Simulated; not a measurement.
# Ba2Br: what a guessed cell relaxes into, part 2 of 2

Aim: relax a trial structure of Ba2Br and see where it ends.

DFT PBE, scalar-relativistic, plane waves, PAW. The steps go on from the part before.

## 4. Final relaxation

The end of the coarse run is made exact in the group found at a tolerance of 0.06 Å and reduced to its primitive cell.

Input file input.yaml:

```yaml
crystal:
  lattice:
    - [0.0, 3.9809185168, 3.9809185168]
    - [3.9809185168, 0.0, 3.9809185168]
    - [3.9809185168, 3.9809185168, 0.0]
  atoms:
    - { symbol: Ba, position: [0.25, 0.25, 0.25] }
    - { symbol: Ba, position: [0.75, 0.75, 0.75] }
    - { symbol: Br, position: [0.0, 0.0, 0.0] }
basis:
  ecutwfc: 420
kpoints:
  mp_grid: { grid: [10, 10, 10] }
hamiltonian:
  xc: pbe
scf:
  occupations: { method: gaussian, width: 0.1 }
output:
  forces: true
  stress: true
  eigenvalues: true
relax:
  adjacent_minimum: "off"
  f_tol: 0.01
  max_steps: 80
  cell: { stress_tol: 0.05 }
```

The run is started by

```sh
dft run input.yaml --threads 1 --pin off --max-ram 2048MiB --backend cpu --events-out ev --progress --plain --runs-dir out
```

Output:

```text
Warning: RAYON_NUM_THREADS=1 ignored (pool sized by the plan → 1); use --threads N
Engine: dft, aarch64-unknown-linux-gnu
Pseudopotentials: kind: paw
Pseudopotential: Ba, paw, valence charge 10, recommended cutoff 420 eV (normal), Ba.paw
Pseudopotential: Br, paw, valence charge 7, recommended cutoff 420 eV (normal), Br.paw
Functional definition: PBE
  parameter kappa = 0.804
  parameter beta = 0.06672455060314922
  exchange = pbe_x(kappa = kappa, mu = beta*pi^2/3)
  correlation = pbe_c(beta = beta)
Crystal: 3 atoms, lattice volume = 126.177 Å³
Basis set: ecut = 420 eV, 2445 PW (Γ), exchange–correlation on 80×80×80 points (8 copies of the dense FFT grid, shifted against one another)
Bands: 18, of which v1, the nominal top of the filled ones, is band 14 counted from 1 (13 counted from 0)
Symmetry: 48 space group operations
Space group: Fm-3m (ITA 225), of the structure as read, at distance tolerance 5.0e-5 Å
k-points: 47 of 1000
Non-local potential: Ba, projectors of the file, l = 0: 3, l = 1: 2, l = 2: 2, l = 3: 2
Non-local potential: Br, projectors of the file, l = 0: 2, l = 1: 2, l = 2: 2
PAW form: soft (Blöchl's): semilocal exchange-correlation on the pseudo side does not see the compensation charge
PAW one-centre angular grid: Ba, 194 points (default); XC on 64 Gauss nodes
PAW one-centre angular grid: Br, 110 points (default); XC on 64 Gauss nodes
Initial density: superposition of atomic densities (neutral atoms: chi_scale 0, normalization atom), corrected by the library's trained network
Initial wavefunctions: pseudopotential atomic-orbital guess
Functional: x = pbe(κ = 0.804, μ = 0.2195149727645171), c = pbe(β = 0.06672455060314922)
SCF iter   1: F=—  HF=-14684.560775 eV  |F-HF|=—  |Δ(HF+E_count)|=         —  Δρ=1.73e-3  dr2=4.57e-3  ethr=1.77e-3  ⟨swp⟩=7.6  Hψ=5035  notcnv=0
preconditioner: auto → Kerker (q_TF=auto, 2.110 Å⁻¹)  [metal: Δε(μ)=0.008 eV  Ē_g=11.060 eV  σ=0.100 eV  W_gap=0.05  n_scr=14 (ndim 8)  ℏωp=15.1 eV  f_vac=0.000  D(μ)=3.23/eV (n_scr^D=14)]
SCF iter   2: F=—  HF=-14684.561357 eV  |F-HF|=—  |Δ(HF+E_count)|=   5.82e-4  Δρ=1.07e-3  dr2=1.57e-3  ethr=1.69e-5  ⟨swp⟩=2.2  Hψ=1701  notcnv=0
SCF iter   3: F=—  HF=-14684.562078 eV  |F-HF|=—  |Δ(HF+E_count)|=   7.21e-4  Δρ=2.90e-4  dr2=2.20e-4  ethr=5.81e-6  ⟨swp⟩=2.3  Hψ=1057  notcnv=0
SCF iter   4: F=—  HF=-14684.562109 eV  |F-HF|=—  |Δ(HF+E_count)|=   3.10e-5  Δρ=9.48e-5  dr2=2.47e-5  ethr=8.16e-7  ⟨swp⟩=2.5  Hψ=1274  notcnv=0
SCF iter   5: F=—  HF=-14684.562102 eV  |F-HF|=—  |Δ(HF+E_count)|=   6.48e-6  Δρ=2.32e-5  dr2=1.64e-6  ethr=9.15e-8  ⟨swp⟩=3.0  Hψ=1392  notcnv=0
SCF iter   6: F=—  HF=-14684.562102 eV  |F-HF|=—  |Δ(HF+E_count)|=   3.32e-7  Δρ=6.83e-6  dr2=1.93e-7  ethr=6.08e-9  ⟨swp⟩=2.1  Hψ=1114  notcnv=0
SCF iter   7: F=-14684.562102 eV  HF=-14684.562102 eV  |F-HF|=2.00e-9  |Δ(HF+E_count)|=   3.90e-8  Δρ=1.78e-6  dr2=8.95e-9  ethr=3.70e-10  ⟨swp⟩=6.4  Hψ=4264  notcnv=0
SCF 1 converged in 7 iterations: F = -14684.562102 eV  dr2 = 8.95e-9
relax step   1: F+E_penalty+E_count = -14684.56210177 eV  Δ(F+E_penalty+E_count) = +0.000e0 eV  max|allowed force component| = 1.079e-17 eV/Å  Δτ_max = 0.0000 Å  P = +0.358 GPa  Ω = 126.177 Å³  (7 SCF iters, dr2 threshold 1.00e-7 eV, accepted)
Crystal: 3 atoms, lattice volume = 127.592 Å³
Initial density: handed on by an earlier stage of this run
Initial wavefunctions: those handed on with the density
iter 1 solved again at ethr=2.47e-6 eV; its pass at ethr=3.10e-3 eV (dr2=6.67e-4 eV) is discarded
SCF iter   1: F=—  HF=-14684.564696 eV  |F-HF|=—  |Δ(HF+E_count)|=         —  Δρ=4.49e-4  dr2=7.43e-4  ethr=2.47e-6  ⟨swp⟩=2.0  Hψ=5542  notcnv=0
preconditioner: auto → Kerker (q_TF=auto, 2.106 Å⁻¹)  [metal: Δε(μ)=0.020 eV  Ē_g=11.033 eV  σ=0.100 eV  W_gap=0.11  n_scr=14 (ndim 8)  ℏωp=15.1 eV  f_vac=0.000  D(μ)=3.30/eV (n_scr^D=14)]
SCF iter   2: F=—  HF=-14684.564527 eV  |F-HF|=—  |Δ(HF+E_count)|=   1.69e-4  Δρ=2.49e-4  dr2=2.57e-4  ethr=2.47e-6  ⟨swp⟩=1.8  Hψ=943  notcnv=0
SCF iter   3: F=—  HF=-14684.564440 eV  |F-HF|=—  |Δ(HF+E_count)|=   8.69e-5  Δρ=7.95e-5  dr2=1.72e-5  ethr=9.52e-7  ⟨swp⟩=2.0  Hψ=1046  notcnv=0
SCF iter   4: F=—  HF=-14684.564437 eV  |F-HF|=—  |Δ(HF+E_count)|=   3.57e-6  Δρ=1.61e-5  dr2=5.84e-7  ethr=6.36e-8  ⟨swp⟩=2.2  Hψ=1152  notcnv=0
SCF iter   5: F=-14684.564437 eV  HF=-14684.564437 eV  |F-HF|=1.19e-8  |Δ(HF+E_count)|=   9.82e-8  Δρ=3.76e-6  dr2=4.81e-8  ethr=1.11e-9  ⟨swp⟩=6.8  Hψ=4422  notcnv=0
SCF 2 converged in 5 iterations: F = -14684.564437 eV  dr2 = 4.81e-8
relax step   2: F+E_penalty+E_count = -14684.56443683 eV  Δ(F+E_penalty+E_count) = -2.335e-3 eV  max|allowed force component| = 6.168e-17 eV/Å  Δτ_max = 0.0000 Å  P = +0.181 GPa  Ω = 127.592 Å³  energy of the carried Pulay correction = -3.726e-5 eV  (5 SCF iters, dr2 threshold 3.00e-7 eV, accepted)
Crystal: 3 atoms, lattice volume = 129.079 Å³
Basis set: ecut = 420 eV, 2565 PW (Γ), exchange–correlation on 80×80×80 points (8 copies of the dense FFT grid, shifted against one another)
iter 1 solved again at ethr=2.78e-6 eV; its pass at ethr=3.10e-3 eV (dr2=7.50e-4 eV) is discarded
SCF iter   1: F=—  HF=-14684.565557 eV  |F-HF|=—  |Δ(HF+E_count)|=         —  Δρ=4.69e-4  dr2=8.31e-4  ethr=2.78e-6  ⟨swp⟩=2.0  Hψ=5531  notcnv=0
preconditioner: auto → Kerker (q_TF=auto, 2.102 Å⁻¹)  [metal: Δε(μ)=0.029 eV  Ē_g=11.021 eV  σ=0.100 eV  W_gap=0.16  n_scr=14 (ndim 8)  ℏωp=15.0 eV  f_vac=0.000  D(μ)=3.41/eV (n_scr^D=14)]
SCF iter   2: F=—  HF=-14684.565368 eV  |F-HF|=—  |Δ(HF+E_count)|=   1.89e-4  Δρ=2.59e-4  dr2=2.88e-4  ethr=2.78e-6  ⟨swp⟩=1.8  Hψ=945  notcnv=0
SCF iter   3: F=—  HF=-14684.565273 eV  |F-HF|=—  |Δ(HF+E_count)|=   9.52e-5  Δρ=8.42e-5  dr2=1.99e-5  ethr=1.07e-6  ⟨swp⟩=2.0  Hψ=1045  notcnv=0
SCF iter   4: F=—  HF=-14684.565266 eV  |F-HF|=—  |Δ(HF+E_count)|=   7.38e-6  Δρ=1.71e-5  dr2=6.90e-7  ethr=7.38e-8  ⟨swp⟩=2.3  Hψ=1167  notcnv=0
SCF iter   5: F=-14684.565266 eV  HF=-14684.565266 eV  |F-HF|=1.46e-8  |Δ(HF+E_count)|=   1.07e-7  Δρ=4.04e-6  dr2=5.72e-8  ethr=3.04e-10  ⟨swp⟩=6.9  Hψ=4774  notcnv=0
SCF 3 converged in 5 iterations: F = -14684.565266 eV  dr2 = 5.72e-8
relax step   3: F+E_penalty+E_count = -14684.56526578 eV  Δ(F+E_penalty+E_count) = -8.290e-4 eV  max|allowed force component| = 6.708e-17 eV/Å  Δτ_max = 0.0000 Å  P = +0.008 GPa  Ω = 129.079 Å³  energy of the carried Pulay correction = -7.597e-5 eV  (5 SCF iters, dr2 threshold 8.22e-8 eV, accepted)
Initial wavefunctions: pseudopotential atomic-orbital guess (no wavefunctions were taken with the density)
iter 1 solved again at ethr=6.51e-7 eV; its pass at ethr=3.10e-3 eV (dr2=1.76e-4 eV) is discarded
SCF iter   1: F=—  HF=-14684.565339 eV  |F-HF|=—  |Δ(HF+E_count)|=         —  Δρ=8.08e-6  dr2=6.70e-8  ethr=6.51e-7  ⟨swp⟩=3.0  Hψ=7562  notcnv=0
eigensolver tolerance schedule: the retry pair's looser diagonalisation over-reported the residual by 2620.40 of it (diagonalisation noise at 1.22 of the residual, at the tolerance the schedule requests for it); recorded, not acted on — ethr = c·dr2/N_el stays at c = 1.0e-1
preconditioner: auto → Kerker (q_TF=auto, 2.102 Å⁻¹)  [metal: Δε(μ)=0.028 eV  Ē_g=11.015 eV  σ=0.100 eV  W_gap=0.15  n_scr=14 (ndim 8)  ℏωp=15.0 eV  f_vac=0.000  D(μ)=3.40/eV (n_scr^D=14)]
SCF iter   2: F=—  HF=-14684.565337 eV  |F-HF|=—  |Δ(HF+E_count)|=   1.65e-6  Δρ=4.91e-6  dr2=3.53e-8  ethr=2.48e-10  ⟨swp⟩=3.1  Hψ=2063  notcnv=0
SCF iter   3: F=—  HF=-14684.565337 eV  |F-HF|=—  |Δ(HF+E_count)|=   3.38e-8  Δρ=1.31e-6  dr2=4.43e-9  ethr=1.31e-10  ⟨swp⟩=2.9  Hψ=1360  notcnv=0
SCF iter   4: F=—  HF=-14684.565337 eV  |F-HF|=—  |Δ(HF+E_count)|=  9.30e-10  Δρ=8.41e-7  dr2=5.54e-10  ethr=1.64e-11  ⟨swp⟩=2.0  Hψ=923  notcnv=0
SCF iter   5: F=-14684.565337 eV  HF=-14684.565337 eV  |F-HF|=0.00e0  |Δ(HF+E_count)|=  7.55e-10  Δρ=8.43e-8  dr2=1.40e-11  ethr=1.00e-12  ⟨swp⟩=5.8  Hψ=5182  notcnv=0
SCF 4 converged in 5 iterations: F = -14684.565337 eV  dr2 = 1.40e-11
relax step   4: F+E_penalty+E_count = -14684.56533741 eV  Δ(F+E_penalty+E_count) = -7.163e-5 eV  max|allowed force component| = 2.853e-17 eV/Å  Δτ_max = 0.0000 Å  P = +0.007 GPa  Ω = 129.079 Å³  stress off target by 7.39e-3 GPa  SCF on the basis re-selected at this cell (its energy is not comparable with the rows above)  (5 SCF iters)
basis re-selected at this cell: Δ(F+E_penalty+E_count) = -7.163e-5 eV, ΔP = -0.000 GPa vs the last step (what re-selecting the basis moved, of the pressure what is left beyond the Pulay correction that the steps carried, after the strain that the cell walked since its last selection, with what the two solves' SCF thresholds leave and, on support functions, any second-order correction that the steps lacked; it is no measure of the basis error at this ecutwfc). This SCF's stress stands 7.39e-3 GPa from its target on what of the cell is left free (relax.cell.stress_tol is 5.00e-2 GPa) and its largest allowed force component is 2.85e-17 eV/Å (relax.f_tol is 1.00e-2 eV/Å): within both
SCF converged after 5 iterations
Free energy (F): -14684.565337 eV
Harris-Foulkes:  -14684.565337 eV  (|F-HF|=0.00e0)
Internal energy: -14684.548338 eV  (E = F + TS)
E sigma→0 (E₀):  -14684.556838 eV
Entropy (-TS):   -0.017000 eV (-5.667 meV/atom)
Fermi energy:    7.926987 eV
--- Per-component energies (eV) ---
  E_band       = -147.405095
  E_kinetic    = 470.325385
  E_local      = -893.672990  (includes V_loc(G=0)·N_el)
  E_nonlocal   = 184.428124
  E_hartree    = 274.468728
  E_xc         = -600.011990
  E_vxc        = -374.259957  (∫ρ·V_xc dr)
  E_paw        = -12698.397264  (= ΣΔE_a)
  E_vpaw       = -83.163096  (= ΣTr[D̂ρ^β])
  E_aug_tail   = -0.000004  (compensation charges beyond the density's cutoff)
  E_ewald      = -1421.688327
  E_smearing   = -0.017000  (= −TS)
  E_closure    = 0.000000  (closes the sum)
  Σ components = -14684.565337   (vs F -14684.565337, Δ=0.00e0)
--- Forces (eV/Å), atoms counted from 1 ---
  atom   1  Ba     0.00000000    -0.00000000     0.00000000
  atom   2  Ba    -0.00000000     0.00000000    -0.00000000
  atom   3  Br    -0.00000000     0.00000000    -0.00000000
  max |Σ_I F_I| component: 1.85e-17 eV/Å
--- Stress (GPa, compression-positive) ---
        0.007388       0.000000      -0.000000
        0.000000       0.007388       0.000000
       -0.000000       0.000000       0.007388
  P = ⅓ Tr σ = 0.0074 GPa (0.074 kbar)
--- Band table (eV; the first three rows and the last of 47) ---
  k-point 0: bands = ["-21.4118", "-21.2586", "-9.4198", "-6.7935", "-6.7935", "-6.7935", "-6.3403", "-6.3403", "-6.3403", "2.0756", "2.0756", "2.0756", "6.0886", "7.3750", "7.3750", "9.4138", "9.4138", "9.4138"]
  k-point 1: bands = ["-21.4078", "-21.2622", "-9.4307", "-6.7888", "-6.7845", "-6.7845", "-6.3536", "-6.3536", "-6.3353", "2.0784", "2.0935", "2.0935", "6.2503", "7.4462", "7.4462", "9.2019", "9.4313", "9.4313"]
  k-point 2: bands = ["-21.3965", "-21.2727", "-9.4593", "-6.7675", "-6.7579", "-6.7579", "-6.3914", "-6.3914", "-6.3322", "2.0980", "2.1410", "2.1410", "6.6812", "7.6544", "7.6544", "8.8328", "9.4662", "9.4662"]
  k-point 46: bands = ["-21.3403", "-21.3247", "-9.5824", "-6.9576", "-6.7030", "-6.6856", "-6.5016", "-6.2409", "-6.2209", "2.1357", "2.2931", "2.4409", "7.2399", "8.0133", "8.1662", "9.0730", "9.1706", "9.8454"]
--- Relaxed structure (3 steps of the walk, 3 accepted, 1 SCFs on fresh bases) ---
  F+E_penalty+E_count = -14684.56533741 eV   max|allowed force component| = 2.853e-17 eV/Å   (the final SCF, on the basis selected at the relaxed cell)
  cell:  # Å, volume = 129.0791 Å³
    - [-3.5724827646654186e-34, 4.011209059934671, 4.011209059934671]
    - [4.011209059934671, 2.4839938660366e-34, 4.011209059934671]
    - [4.011209059934671, 4.011209059934671, -1.6935643275351697e-34]
  atoms:
    - { symbol: Ba, position: [0.24999999999999997, 0.24999999999999997, 0.24999999999999997] }
    - { symbol: Ba, position: [0.75, 0.75, 0.75] }
    - { symbol: Br, position: [-1.530322932952653e-34, 2.1384205199217644e-34, 1.4614500018318426e-35] }
```

Run time: 24 s. Hardware: 1 thread of Arm Neoverse V2, shared host; peak memory 0.49 GiB.

The steps of the relaxation:

| step | energy from step 1 (eV/cell) | largest force component (eV/Å) | pressure (GPa) | volume (Å³) |
| --- | --- | --- | --- | --- |
| 1 | 0.0000 | 0.0000 | 0.36 | 126.18 |
| 2 | -0.0023 | 0.0000 | 0.18 | 127.59 |
| 3 | -0.0032 | 0.0000 | 0.01 | 129.08 |
| 4 | -0.0032 | 0.0000 | 0.01 | 129.08 |

Step 1 is the start. Step 4 repeats the geometry before it on a plane-wave basis chosen anew for that cell, so its energy need not be comparable with the rows above.

Lengths and angles in the start's conventional setting:

|  | before | after | change |
| --- | --- | --- | --- |
| a (Å) | 7.962 | 8.022 | +0.8 % |
| b (Å) | 7.962 | 8.022 | +0.8 % |
| c (Å) | 7.962 | 8.022 | +0.8 % |
| volume (Å³/atom) | 42.06 | 43.03 | +2.3 % |
| shortest distance (Å) | 3.448 | 3.474 | +0.8 % |
| space group (0.01 Å) | Fm-3m | Fm-3m | same |

Forces and stress were held to the start's 48 operations: a distortion of lower symmetry was not tested.

## 5. Changing settings: ecutwfc 400 eV

input.yaml, as its differences from that of step 4:

```diff
@@ -10,3 +10,3 @@
 basis:
-  ecutwfc: 420
+  ecutwfc: "400 eV"
 kpoints:
@@ -19,4 +19,4 @@
   forces: true
+  eigenvalues: true
   stress: true
-  eigenvalues: true
 relax:
```

The run is started by

```sh
dft run input.yaml --threads 1 --pin off --max-ram 2048MiB --backend cpu --events-out ev --progress --plain --runs-dir out
```

Output, shortened:

```text
Warning: basis.ecutwfc = 400 eV is below the records' recommended 420 eV, and the density's cutoff is lower with it unless basis.ecutrho_ratio is high enough to keep the records' density cutoff: compare with a run at a higher cutoff
Warning: RAYON_NUM_THREADS=1 ignored (pool sized by the plan → 1); use --threads N
[...]
Pseudopotentials: kind: paw
Pseudopotential: Ba, paw, valence charge 10, recommended cutoff 420 eV (normal), Ba.paw
Pseudopotential: Br, paw, valence charge 7, recommended cutoff 420 eV (normal), Br.paw
Functional definition: PBE
[...]
Crystal: 3 atoms, lattice volume = 126.177 Å³
Basis set: ecut = 400 eV, 2277 PW (Γ), exchange–correlation on 80×80×80 points (8 copies of the dense FFT grid, shifted against one another)
Bands: 18, of which v1, the nominal top of the filled ones, is band 14 counted from 1 (13 counted from 0)
Symmetry: 48 space group operations
Space group: Fm-3m (ITA 225), of the structure as read, at distance tolerance 5.0e-5 Å
k-points: 47 of 1000
[...]
--- Stress (GPa, compression-positive) ---
        0.007956      -0.000000      -0.000000
        0.000000       0.007956       0.000000
        0.000000       0.000000       0.007956
  P = ⅓ Tr σ = 0.0080 GPa (0.080 kbar)
--- Band table (eV; the first three rows and the last of 47) ---
  k-point 0: bands = ["-21.4115", "-21.2584", "-9.4196", "-6.7933", "-6.7933", "-6.7933", "-6.3401", "-6.3401", "-6.3401", "2.0757", "2.0757", "2.0757", "6.0889", "7.3751", "7.3751", "9.4140", "9.4140", "9.4140"]
[...]
--- Relaxed structure (3 steps of the walk, 3 accepted, 1 SCFs on fresh bases) ---
  F+E_penalty+E_count = -14684.56511830 eV   max|allowed force component| = 2.506e-17 eV/Å   (the final SCF, on the basis selected at the relaxed cell)
  cell:  # Å, volume = 129.0767 Å³
    - [-5.5929669579830496e-34, 4.011184415212932, 4.011184415212932]
    - [4.011184415212932, -4.816718874846612e-35, 4.011184415212932]
    - [4.011184415212932, 4.011184415212932, 5.573063160979549e-35]
  atoms:
    - { symbol: Ba, position: [0.25, 0.25, 0.25] }
    - { symbol: Ba, position: [0.7500000000000001, 0.7500000000000001, 0.7500000000000001] }
    - { symbol: Br, position: [-6.719310353249795e-37, 1.7806172436112095e-35, 6.887293112081096e-35] }
```

Wall time 23 s (1 thread of Arm Neoverse V2, shared host); peak memory 0.48 GiB.

```tsv
run	ending	energy change	pressure (GPa)	gap (eV)	force (eV/Å)	cycles	time
step 4	converged	0	0.0	0.00	0.00	-	24 s
variant	converged	+0.1 meV/atom	0.0	0.00	0.00	-	23 s
```

Changing the cutoff leaves the energy as it was (+0.1 meV/atom).

## 6. Results

What follows sums up all 2 parts. Changes of volume or cell count from the first structure of part 1.

```
                              quantity                                                                      value
symmetry at the end (tolerance 0.05 Å)                                                space group Fm-3m (No. 225)
                     conventional cell  a = 8.022 Å, b = 8.022 Å, c = 8.022 Å, α = 90.00°, β = 90.00°, γ = 90.00°
                                volume                                                              43.03 Å³/atom
              energy over the elements                                                              -0.77 eV/atom
                       gap on the mesh                                                               none (metal)
```

**Reading.** The space group Fm-3m (No. 225) is kept, and the volume per atom grows by 16.4 % from the first guess. A negative formation energy is needed for stability but isn't enough; other structures and compounds were not set against it here. No finished test with a distortion of lower symmetry is shown, so the end may be a saddle point. Spin polarisation is off in the runs that give these values; a magnetic solution could lie lower.
